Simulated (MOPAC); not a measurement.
**PM6-D3H4 run of C2H3F3Sn (SMILES C=[CH][Sn]([F])([F])[F])**

Aim: a geometry optimisation of C2H3F3Sn. 

The results are computed with MOPAC 23.2.5.

12 further runs of the same task are left out: 12 set aside as unsound or not needed.

## (1) Starting point

C2H3F3Sn has 9 atoms, charge 0, and is taken as a singlet. As SMILES, `C=[CH][Sn]([F])([F])[F]`. All atoms were displaced at random from a relaxed shape. The run starts from this shape.

Bond lengths: C1–C2 1.333 Å, C2–Sn3 2.063 Å, Sn3–F4 1.910 Å, Sn3–F5 1.885 Å, Sn3–F6 1.881 Å, C1–H7 1.101 Å, C1–H8 1.088 Å, C2–H9 1.074 Å. Some angles: C1–C2–Sn3 118.9°, C2–Sn3–F4 116.5°, C2–Sn3–F5 110.2°, C2–Sn3–F6 117.2°, F4–Sn3–F5 104.5°, F4–Sn3–F6 102.3°, F5–Sn3–F6 104.8°, C1–C2–H9 121.8°, Sn3–C2–H9 119.3°, C2–C1–H7 120.8°.

## (2) A geometry optimisation at PM6-D3H4

Input file c2h3f3sn.mop:

```
CYCLES=300 DISP GNORM=0.02 EF GRADIENTS MULLIK PM6-D3H4 THREADS=1 AUX(PRECISION=6)

C=[CH][Sn]([F])([F])[F]
C 0.848618 1 -1.352567 1 0.507070 1
C -0.073884 1 -0.441977 1 0.818508 1
Sn -0.535428 1 1.022528 1 -0.559548 1
F -2.344562 1 1.077136 1 -1.170180 1
F 0.485714 1 0.785680 1 -2.126267 1
F -0.230687 1 2.807775 1 -0.053206 1
H 1.121706 1 -2.145545 1 1.220292 1
H 1.393207 1 -1.379798 1 -0.434360 1
H -0.576143 1 -0.446834 1 1.767619 1
```

Launch:

```sh
mopac c2h3f3sn.mop
```

c2h3f3sn.out:

```text
MOPAC v23.2.5
PM6-D3H4 CALCULATION RESULTS
[...]
 *  GNORM      - EXIT WHEN GRADIENT NORM DROPS BELOW 0.020
[...]
           Empirical Formula: C2 H3 Sn F3  =     9 atoms
      MOLECULAR POINT GROUP   :   C1
[...]
 CYCLE:     1 TIME:   0.008 TIME LEFT:  2.00D  GRAD.:    96.402 HEAT: -163.5907
[...]
 CYCLE:    51 TIME:   0.000 TIME LEFT:  2.00D  GRAD.:     0.056 HEAT: -169.2000
[...]
     SCF FIELD WAS ACHIEVED
[...]
                              SUM =       -169.20580 KCAL/MOL = FINAL HEAT OF FORMATION
          TOTAL ENERGY            =      -1774.51012 EV
          ELECTRONIC ENERGY       =      -4322.67095 EV
          CORE-CORE REPULSION     =       2548.16082 EV
          COSMO AREA              =        137.79 SQUARE ANGSTROMS
          COSMO VOLUME            =        128.66 CUBIC ANGSTROMS
          GRADIENT NORM           =          0.05636          =       0.01879 PER ATOM
          IONIZATION POTENTIAL    =         11.856188 EV
          HOMO LUMO ENERGIES (EV) =        -11.856 -1.355
          NO. OF FILLED LEVELS    =         18
          MOLECULAR WEIGHT        =        202.7309         POINT GROUP:  Cs
[...]
                             CARTESIAN COORDINATES
   1    C        0.843047839    -1.379840215     0.575376666
   2    C       -0.065428945    -0.438356955     0.796443808
   3   Sn       -0.529923452     1.028398922    -0.598879421
   4    F       -2.419122831     1.008565725    -1.130229661
   5    F        0.516581617     0.821703115    -2.248272154
   6    F       -0.185191196     2.845961874     0.056557630
   7    H        1.071293070    -2.143738848     1.327246887
   8    H        1.418800430    -1.464988872    -0.349733166
   9    H       -0.628842296    -0.369991596     1.722917309
           Empirical Formula: C2 H3 Sn F3  =     9 atoms
      MOLECULAR POINT GROUP   :   Cs
[...]
              NET ATOMIC CHARGES AND DIPOLE CONTRIBUTIONS
  ATOM NO.   TYPE          CHARGE      No. of ELECS.   s-Pop       p-Pop
    1          C          -0.145369        4.1454     1.12456     3.02081
    2          C          -0.569752        4.5698     1.16456     3.40519
    3         Sn           1.887482        2.1125     0.96894     1.14358
    4          F          -0.549428        7.5494     1.97770     5.57173
    5          F          -0.555516        7.5555     1.97772     5.57780
    6          F          -0.549389        7.5494     1.97770     5.57169
    7          H           0.148179        0.8518     0.85182
    8          H           0.146549        0.8535     0.85345
    9          H           0.187245        0.8128     0.81275
 DIPOLE           X         Y         Z       TOTAL
 POINT-CHG.     1.476    -3.767     3.070     5.079
 HYBRID        -0.119     0.303    -0.247     0.408
 SUM            1.358    -3.465     2.823     4.671
[...]
 * JOB ENDED NORMALLY *
[...]
```

Wall time 0.08 s (1 thread of Intel Xeon 6975P-C (Granite Rapids), shared host).

The path in brief:

```csv
step,energy from the first frame kept (eV),largest force (eV/Å)
0,0.0000,2.2812
3,-0.1814,1.9957
6,-0.2061,1.5090
9,-0.2303,0.5332
12,-0.2364,0.2293
15,-0.2399,0.1248
18,-0.2420,0.0523
21,-0.2428,0.0241
24,-0.2431,0.0168
27,-0.2432,0.0072
30,-0.2432,0.0074
33,-0.2432,0.0028
36,-0.2432,0.0025
39,-0.2432,0.0015
42,-0.2432,0.0007
45,-0.2432,0.0005
48,-0.2432,0.0006
50,-0.2432,0.0016
```

After the run. Bond lengths: C1–C2 1.327 Å, C2–Sn3 2.077 Å, Sn3–F4 1.963 Å, Sn3–F5 1.964 Å, Sn3–F6 1.963 Å, C1–H7 1.096 Å, C1–H8 1.093 Å, C2–H9 1.086 Å. Some angles: C1–C2–Sn3 122.8°, C2–Sn3–F4 113.0°, C2–Sn3–F5 111.8°, C2–Sn3–F6 113.0°, F4–Sn3–F5 106.5°, F4–Sn3–F6 105.6°, F5–Sn3–F6 106.5°, C1–C2–H9 122.8°, Sn3–C2–H9 114.4°, C2–C1–H7 121.5°.

## (3) What came out

Level: PM6-D3H4.

```
               quantity            value
total energy at the end     -65.21204 Eh
          dipole moment           4.67 D
            HOMO energy        -11.86 eV
            LUMO energy         -1.35 eV
          HOMO–LUMO gap         10.50 eV
      dispersion energy     -3.42 kJ/mol
      heat of formation  -169.2 kcal/mol
```

What this shows: At the final geometry: Bond lengths: C1–C2 1.327 Å, C2–Sn3 2.077 Å, Sn3–F4 1.963 Å, Sn3–F5 1.964 Å, Sn3–F6 1.963 Å, C1–H7 1.096 Å, C1–H8 1.093 Å, C2–H9 1.086 Å. Some angles: C1–C2–Sn3 122.8°, C2–Sn3–F4 113.0°, C2–Sn3–F5 111.8°, C2–Sn3–F6 113.0°, F4–Sn3–F5 106.5°, F4–Sn3–F6 105.6°, F5–Sn3–F6 106.5°, C1–C2–H9 122.8°, Sn3–C2–H9 114.4°, C2–C1–H7 121.5°. The optimisation took 50 steps and changed the energy by -0.243 eV. Mulliken charges run from -0.70 on C2 to +1.99 on Sn3.
